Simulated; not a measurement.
**C24H14 (dbae): levels of theory**

The task, for C24H14 (dbae): compare levels of theory; the runs are relaxing the atoms and single point.

Program: an electronic-structure code. Level of theory: DFT custom functional, Gaussian basis def2-SVP, and further levels as typed in the inputs. These are calculated values, not measurements.

2 further runs of the same task are left out: 2 that didn't finish.

### Step 1. Starting point

Bond lengths (14 of 43 bonds, heavy atoms first): C1–C2 1.373 Å, C2–C3 1.382 Å, C3–C4 1.428 Å, C4–C5 1.376 Å, C1–C6 1.417 Å, C5–C6 1.409 Å, C5–C7 1.410 Å, C7–C8 1.430 Å, C8–C9 1.512 Å, C9–C10 1.414 Å, C10–C11 1.376 Å, C11–C12 1.379 Å, C12–C13 1.390 Å, C9–C14 1.407 Å. Angles (14 of 72 angles, heavy atoms first): C1–C2–C3 121.6°, C2–C1–C6 117.8°, C2–C3–C4 122.0°, C3–C4–C5 116.1°, C3–C4–C22 124.1°, C5–C4–C22 119.8°, C4–C5–C6 122.2°, C4–C5–C7 120.3°, C6–C5–C7 117.4°, C1–C6–C5 120.3°, C5–C7–C8 121.4°, C7–C8–C9 120.6°, C7–C8–C23 118.6°, C9–C8–C23 120.9°.

As a file:

```xyz
38

C     4.9326   -1.3815    0.8282
C     5.0649   -0.0170    0.7444
C     3.9700    0.8060    0.5634
C     2.6429    0.2888    0.4607
C     2.5182   -1.0796    0.5370
C     3.6310   -1.9271    0.7064
C     1.2505   -1.6869    0.4236
C     0.0630   -0.9087    0.2520
C    -1.2885   -1.5801    0.1516
C    -1.4533   -2.9830    0.2239
C    -2.6989   -3.5578    0.1160
C    -3.8345   -2.8000   -0.0779
C    -3.7004   -1.4173   -0.1262
C    -2.4339   -0.7839   -0.0355
C    -2.2869    0.6942   -0.1371
C    -3.3948    1.5622   -0.3165
C    -3.2641    2.9498   -0.3891
C    -1.9711    3.5238   -0.2865
C    -0.8436    2.6866   -0.1049
C     0.3756    3.2831   -0.0342
C     1.5395    2.5198    0.1664
C     1.4859    1.0946    0.2636
C     0.1809    0.4753    0.1659
C    -0.9670    1.2760   -0.0177
H     5.7701   -2.0203    0.9750
H     6.0831    0.4269    0.8308
H     4.1510    1.8933    0.4955
H     3.5231   -2.9960    0.7781
H     1.1918   -2.7461    0.5071
H    -0.6202   -3.6754    0.3589
H    -2.8049   -4.6633    0.1859
H    -4.8074   -3.2544   -0.1325
H    -4.5989   -0.8497   -0.2837
H    -4.3784    1.1959   -0.4158
H    -4.1130    3.5924   -0.5300
H    -1.8770    4.5884   -0.3710
H     0.5157    4.3721   -0.0847
H     2.4718    3.0330    0.2437
```

### Step 2. Relaxing the atoms: C24H14 (dbae), charge +1

The input, input.yaml:

```yaml
crystal:
  periodic: [false, false, false]
  atoms:
    - { symbol: C, position_ang: [4.93262628, -1.3814549, 0.82817497] }
    - { symbol: C, position_ang: [5.06492507, -0.01704388, 0.74439241] }
    - { symbol: C, position_ang: [3.97004259, 0.80603999, 0.56340182] }
    - { symbol: C, position_ang: [2.64293782, 0.28882135, 0.46066622] }
    - { symbol: C, position_ang: [2.51821318, -1.07955427, 0.53695034] }
    - { symbol: C, position_ang: [3.63102323, -1.9271436, 0.70644523] }
    - { symbol: C, position_ang: [1.25050367, -1.68694068, 0.42362953] }
    - { symbol: C, position_ang: [0.0630235, -0.90872852, 0.25198716] }
    - { symbol: C, position_ang: [-1.28849785, -1.58009993, 0.15155245] }
    - { symbol: C, position_ang: [-1.45333513, -2.98297836, 0.22393969] }
    - { symbol: C, position_ang: [-2.69893944, -3.55775889, 0.11604877] }
    - { symbol: C, position_ang: [-3.83452417, -2.79999766, -0.07790083] }
    - { symbol: C, position_ang: [-3.70038792, -1.41727876, -0.12624022] }
    - { symbol: C, position_ang: [-2.43389914, -0.78392285, -0.03550325] }
    - { symbol: C, position_ang: [-2.28689271, 0.69416859, -0.1371165] }
    - { symbol: C, position_ang: [-3.39482594, 1.56220118, -0.31650286] }
    - { symbol: C, position_ang: [-3.26413258, 2.94976238, -0.38906817] }
    - { symbol: C, position_ang: [-1.97113202, 3.52379187, -0.28645609] }
    - { symbol: C, position_ang: [-0.84363457, 2.68656699, -0.10494167] }
    - { symbol: C, position_ang: [0.3756011, 3.28314115, -0.03424472] }
    - { symbol: C, position_ang: [1.53949148, 2.51980738, 0.16636585] }
    - { symbol: C, position_ang: [1.48585645, 1.09455272, 0.26364617] }
    - { symbol: C, position_ang: [0.18093946, 0.47530805, 0.16589947] }
    - { symbol: C, position_ang: [-0.96698022, 1.27598069, -0.01768662] }
    - { symbol: H, position_ang: [5.77007493, -2.02032373, 0.97496788] }
    - { symbol: H, position_ang: [6.08307216, 0.42693163, 0.83076087] }
    - { symbol: H, position_ang: [4.15102236, 1.89327663, 0.49550331] }
    - { symbol: H, position_ang: [3.52308563, -2.99603923, 0.77806088] }
    - { symbol: H, position_ang: [1.19182063, -2.74608118, 0.50706896] }
    - { symbol: H, position_ang: [-0.62020657, -3.67537738, 0.35892159] }
    - { symbol: H, position_ang: [-2.80494079, -4.66332417, 0.18588004] }
    - { symbol: H, position_ang: [-4.80738705, -3.25439708, -0.13245454] }
    - { symbol: H, position_ang: [-4.59891928, -0.84968437, -0.28370206] }
    - { symbol: H, position_ang: [-4.37841851, 1.19589286, -0.41577537] }
    - { symbol: H, position_ang: [-4.11298741, 3.59244486, -0.53003529] }
    - { symbol: H, position_ang: [-1.87703014, 4.58842418, -0.37099527] }
    - { symbol: H, position_ang: [0.51565062, 4.3721306, -0.08469648] }
    - { symbol: H, position_ang: [2.47184928, 3.03301802, 0.24366658] }
magnetization:
  spin_polarized: true
  initial_magnetization: 1
total_charge: 1
basis:
  gaussian: { orbitals: def2-SVP }
hamiltonian:
  xc: { name: B3LYP }
relax:
  f_tol: 0.015
  max_steps: 80
output:
  orbitals: {}
```

Launch:

```
$ dft run input.yaml --threads 8 --pin off --max-ram 20480MiB --backend cpu --events-out ev --progress --plain --runs-dir out
```

What it wrote:

```text
Warning: RAYON_NUM_THREADS=8 ignored (pool sized by the plan → 8); use --threads N
The last accepted step is kept in <dir> (removed where the run ends without a failure and the disk answers)
Engine: dft, x86_64-unknown-linux-gnu
Functional definition: B3LYP
  parameter a0 = 0.2
  parameter ax = 0.72
  parameter ac = 0.81
  exchange = (1 - a0 - ax)*slater_x + ax*b88_x + a0*exact_x
  correlation = (1 - ac)*vwn_rpa_c + ac*lyp_c
4800 factors; integrals over basis functions are off by at most 4.3e-4 eV
mean field evaluation 1: about -25070.3298 eV, gradient 6.2e1 eV
mean field evaluation 2: about -25072.6959 eV, gradient 6.0e1 eV
mean field evaluation 4: about -25092.1165 eV, gradient 6.4e0 eV
mean field evaluation 8: about -25092.4934 eV, gradient 4.3e-1 eV
mean field evaluation 16: about -25092.4952 eV, gradient 5.0e-3 eV
mean field evaluation 32: about -25092.3260 eV, gradient 1.9e0 eV
mean field -25092.49516039 eV, -922.1321888401 hartree, gradient 5.6e-5 eV, S^2 0.771260; 3 other end points of the search recorded, 0 dependent functions left out
the calculation of the forces begins
reference -25092.49559726 eV, -922.1322048949 hartree; 79, 78 occupied and 327, 328 virtual orbitals, 4800 factors
relax step   1: F+E_penalty+E_count = -25092.49516039 eV  Δ(F+E_penalty+E_count) = +0.000e0 eV  max|allowed force component| = 3.722e0 eV/Å  Δτ_max = 0.0000 Å  (69 SCF iters, accepted)
these checks for a lower state are left out or cut short: starts, cluster_reference, orbital_swaps, neighbouring_geometries, increment
4800 factors; integrals over basis functions are off by at most 6.7e-4 eV
mean field -25093.03009682 eV, -922.1518473915 hartree, gradient 2.3e-5 eV, S^2 0.771094; 0 other end points of the search recorded, 0 dependent functions left out
the calculation of the forces begins
reference -25093.03053525 eV, -922.1518635034 hartree; 79, 78 occupied and 327, 328 virtual orbitals, 4800 factors
relax step   2: F+E_penalty+E_count = -25093.03009682 eV  Δ(F+E_penalty+E_count) = -5.349e-1 eV  max|allowed force component| = 1.474e0 eV/Å  Δτ_max = 0.0663 Å  (48 SCF iters, accepted)
these checks for a lower state are left out or cut short: starts, cluster_reference, orbital_swaps, neighbouring_geometries, increment
4800 factors; integrals over basis functions are off by at most 8.0e-4 eV
mean field -25093.08117217 eV, -922.1537243759 hartree, gradient 3.0e-5 eV, S^2 0.771230; 0 other end points of the search recorded, 0 dependent functions left out
the calculation of the forces begins
reference -25093.08161186 eV, -922.1537405341 hartree; 79, 78 occupied and 327, 328 virtual orbitals, 4800 factors
relax step   3: F+E_penalty+E_count = -25093.08117217 eV  Δ(F+E_penalty+E_count) = -5.108e-2 eV  max|allowed force component| = 2.475e-1 eV/Å  Δτ_max = 0.2000 Å  (47 SCF iters, accepted)
these checks for a lower state are left out or cut short: starts, cluster_reference, orbital_swaps, neighbouring_geometries, increment
4800 factors; integrals over basis functions are off by at most 7.8e-4 eV
mean field -25093.12699578 eV, -922.1554083627 hartree, gradient 2.2e-5 eV, S^2 0.771119; 0 other end points of the search recorded, 0 dependent functions left out
the calculation of the forces begins
reference -25093.12743425 eV, -922.1554244761 hartree; 79, 78 occupied and 327, 328 virtual orbitals, 4800 factors
relax step   4: F+E_penalty+E_count = -25093.12699578 eV  Δ(F+E_penalty+E_count) = -4.582e-2 eV  max|allowed force component| = 9.902e-2 eV/Å  Δτ_max = 0.1531 Å  (46 SCF iters, accepted)
these checks for a lower state are left out or cut short: starts, cluster_reference, orbital_swaps, neighbouring_geometries, increment
4800 factors; integrals over basis functions are off by at most 7.5e-4 eV
mean field -25093.12801477 eV, -922.1554458098 hartree, gradient 2.5e-5 eV, S^2 0.771196; 0 other end points of the search recorded, 0 dependent functions left out
the calculation of the forces begins
reference -25093.12845339 eV, -922.1554619287 hartree; 79, 78 occupied and 327, 328 virtual orbitals, 4800 factors
relax step   5: F+E_penalty+E_count = -25093.12801477 eV  Δ(F+E_penalty+E_count) = -1.019e-3 eV  max|allowed force component| = 2.908e-2 eV/Å  Δτ_max = 0.0163 Å  (42 SCF iters, accepted)
these checks for a lower state are left out or cut short: starts, cluster_reference, orbital_swaps, neighbouring_geometries, increment
4800 factors; integrals over basis functions are off by at most 7.5e-4 eV
mean field evaluation 64: about -25093.1271 eV, gradient 4.1e-1 eV
mean field -25093.12815802 eV, -922.1554510741 hartree, gradient 2.1e-5 eV, S^2 0.771226; 0 other end points of the search recorded, 0 dependent functions left out
the calculation of the forces begins
reference -25093.12859664 eV, -922.1554671929 hartree; 79, 78 occupied and 327, 328 virtual orbitals, 4800 factors
relax step   6: F+E_penalty+E_count = -25093.12815802 eV  Δ(F+E_penalty+E_count) = -1.432e-4 eV  max|allowed force component| = 5.239e-3 eV/Å  Δτ_max = 0.0094 Å  (40 SCF iters, accepted)
4800 factors; integrals over basis functions are off by at most 7.5e-4 eV
mean field evaluation 96: about -25093.1282 eV, gradient 5.3e-5 eV
mean field -25093.12815802 eV, -922.1554510741 hartree, gradient 2.1e-5 eV, S^2 0.771226; 4 other end points of the search recorded, 0 dependent functions left out
the calculation of the forces begins
reference -25093.12859664 eV, -922.1554671929 hartree; 79, 78 occupied and 327, 328 virtual orbitals, 4800 factors
Total energy: -25093.12859664 eV, -922.1554671929 hartree
Atom 0 at     4.910968    -1.407249     0.833183 Å, force    -0.000478     0.000736    -0.000026 eV/Å
Atom 1 at     5.064248    -0.012108     0.743926 Å, force    -0.001439    -0.000348    -0.000762 eV/Å
Atom 2 at     3.960096     0.820478     0.556294 Å, force    -0.002259     0.000530     0.000822 eV/Å
Atom 3 at     2.660003     0.291680     0.450311 Å, force    -0.001041     0.000466     0.000013 eV/Å
Atom 4 at     2.505556    -1.128851     0.539982 Å, force     0.002068     0.000397    -0.002072 eV/Å
Atom 5 at     3.645159    -1.958861     0.732279 Å, force    -0.000522    -0.001096    -0.001467 eV/Å
Atom 6 at     1.219011    -1.698228     0.435430 Å, force    -0.003720    -0.000310     0.002482 eV/Å
Atom 7 at     0.050352    -0.936006     0.245310 Å, force     0.001876    -0.001327     0.002552 eV/Å
Atom 8 at    -1.257020    -1.564903     0.141030 Å, force    -0.000355     0.001487    -0.001712 eV/Å
Atom 9 at    -1.419537    -2.972490     0.215438 Å, force     0.000691     0.000046     0.002107 eV/Å
Atom 10 at    -2.665047    -3.560796     0.116985 Å, force    -0.005239    -0.001832     0.000489 eV/Å
Atom 11 at    -3.811505    -2.758834    -0.061424 Å, force     0.002164    -0.004233    -0.000582 eV/Å
Atom 12 at    -3.688607    -1.384995    -0.139614 Å, force     0.001676     0.001830     0.000155 eV/Å
Atom 13 at    -2.425520    -0.748671    -0.043551 Å, force     0.001227     0.002744    -0.000553 eV/Å
Atom 14 at    -2.284794     0.695754    -0.127866 Å, force    -0.001265    -0.000789     0.000600 eV/Å
Atom 15 at    -3.404248     1.547604    -0.309199 Å, force     0.001269    -0.000088    -0.000869 eV/Å
Atom 16 at    -3.274930     2.932499    -0.392881 Å, force     0.001908    -0.000881    -0.000464 eV/Å
Atom 17 at    -2.016055     3.518108    -0.298118 Å, force    -0.001891     0.000260    -0.001054 eV/Å
Atom 18 at    -0.866242     2.713394    -0.116211 Å, force    -0.000695     0.000072     0.000823 eV/Å
Atom 19 at     0.423563     3.296721    -0.017253 Å, force     0.001787    -0.000868     0.000648 eV/Å
Atom 20 at     1.549240     2.517836     0.162774 Å, force     0.002424    -0.001974     0.000429 eV/Å
Atom 21 at     1.467389     1.108255     0.256459 Å, force     0.000709    -0.000337     0.000509 eV/Å
Atom 22 at     0.178462     0.487150     0.157852 Å, force    -0.002335     0.001566    -0.001441 eV/Å
Atom 23 at    -0.992130     1.292092    -0.028773 Å, force     0.000468     0.000708    -0.000401 eV/Å
Atom 24 at     5.783401    -2.046874     0.980370 Å, force    -0.000109    -0.000718     0.000357 eV/Å
Atom 25 at     6.060002     0.430221     0.822184 Å, force    -0.000078     0.000656     0.000173 eV/Å
Atom 26 at     4.130207     1.895006     0.493809 Å, force     0.001786     0.000265     0.000225 eV/Å
Atom 27 at     3.505797    -3.040621     0.798846 Å, force     0.001326    -0.001022    -0.000284 eV/Å
Atom 28 at     1.152311    -2.783035     0.510093 Å, force     0.002334     0.001094    -0.001807 eV/Å
Atom 29 at    -0.555282    -3.620480     0.352076 Å, force     0.000931     0.001034     0.000383 eV/Å
Atom 30 at    -2.761033    -4.646912     0.177299 Å, force    -0.000957    -0.000857     0.000264 eV/Å
Atom 31 at    -4.796988    -3.223041    -0.138715 Å, force    -0.000458    -0.000659    -0.000115 eV/Å
Atom 32 at    -4.591224    -0.792383    -0.278746 Å, force    -0.000403     0.000806    -0.000192 eV/Å
Atom 33 at    -4.403134     1.121112    -0.387602 Å, force     0.000409     0.000197     0.000322 eV/Å
Atom 34 at    -4.162316     3.552683    -0.532937 Å, force     0.000024     0.000406     0.000348 eV/Å
Atom 35 at    -1.902616     4.602918    -0.362842 Å, force    -0.000640     0.000502    -0.000097 eV/Å
Atom 36 at     0.520434     4.382989    -0.084977 Å, force    -0.000621    -0.000763    -0.000079 eV/Å
Atom 37 at     2.516713     3.012967     0.233389 Å, force    -0.000570     0.002300     0.000279 eV/Å
Dipole moment:     0.137000     0.095032     0.009304 e Å
```

Run time: 41 min. Hardware: 8 threads of Intel Xeon at 2.50GHz (Skylake/Cascade Lake), shared host; peak memory 5.2 GiB.

The steps of the relaxation:

| step | energy from step 1 (eV) | largest force component (eV/Å) |
| --- | --- | --- |
| 1 | 0.0000 | 3.7218 |
| 2 | -0.5349 | 1.4741 |
| 3 | -0.5860 | 0.2475 |
| 4 | -0.6318 | 0.0990 |
| 5 | -0.6329 | 0.0291 |
| 6 | -0.6330 | 0.0052 |

Step 1 is the start.

Before: Bond lengths (14 of 43 bonds, heavy atoms first): C1–C2 1.373 Å, C2–C3 1.382 Å, C3–C4 1.428 Å, C4–C5 1.376 Å, C1–C6 1.417 Å, C5–C6 1.409 Å, C5–C7 1.410 Å, C7–C8 1.430 Å, C8–C9 1.512 Å, C9–C10 1.414 Å, C10–C11 1.376 Å, C11–C12 1.379 Å, C12–C13 1.390 Å, C9–C14 1.407 Å. Angles (14 of 72 angles, heavy atoms first): C1–C2–C3 121.6°, C2–C1–C6 117.8°, C2–C3–C4 122.0°, C3–C4–C5 116.1°, C3–C4–C22 124.1°, C5–C4–C22 119.8°, C4–C5–C6 122.2°, C4–C5–C7 120.3°, C6–C5–C7 117.4°, C1–C6–C5 120.3°, C5–C7–C8 121.4°, C7–C8–C9 120.6°, C7–C8–C23 118.6°, C9–C8–C23 120.9°.

After: Bond lengths (14 of 43 bonds, heavy atoms first): C1–C2 1.406 Å, C2–C3 1.396 Å, C3–C4 1.408 Å, C4–C5 1.432 Å, C1–C6 1.384 Å, C5–C6 1.423 Å, C5–C7 1.411 Å, C7–C8 1.408 Å, C8–C9 1.455 Å, C9–C10 1.419 Å, C10–C11 1.381 Å, C11–C12 1.410 Å, C12–C13 1.382 Å, C9–C14 1.437 Å. Angles (14 of 72 angles, heavy atoms first): C1–C2–C3 120.9°, C2–C1–C6 119.4°, C2–C3–C4 121.1°, C3–C4–C5 117.9°, C3–C4–C22 123.7°, C5–C4–C22 118.4°, C4–C5–C6 120.1°, C4–C5–C7 119.6°, C6–C5–C7 120.3°, C1–C6–C5 120.6°, C5–C7–C8 123.3°, C7–C8–C9 121.4°, C7–C8–C23 118.2°, C9–C8–C23 120.4°.

(Part 1 of 2 ends here.)
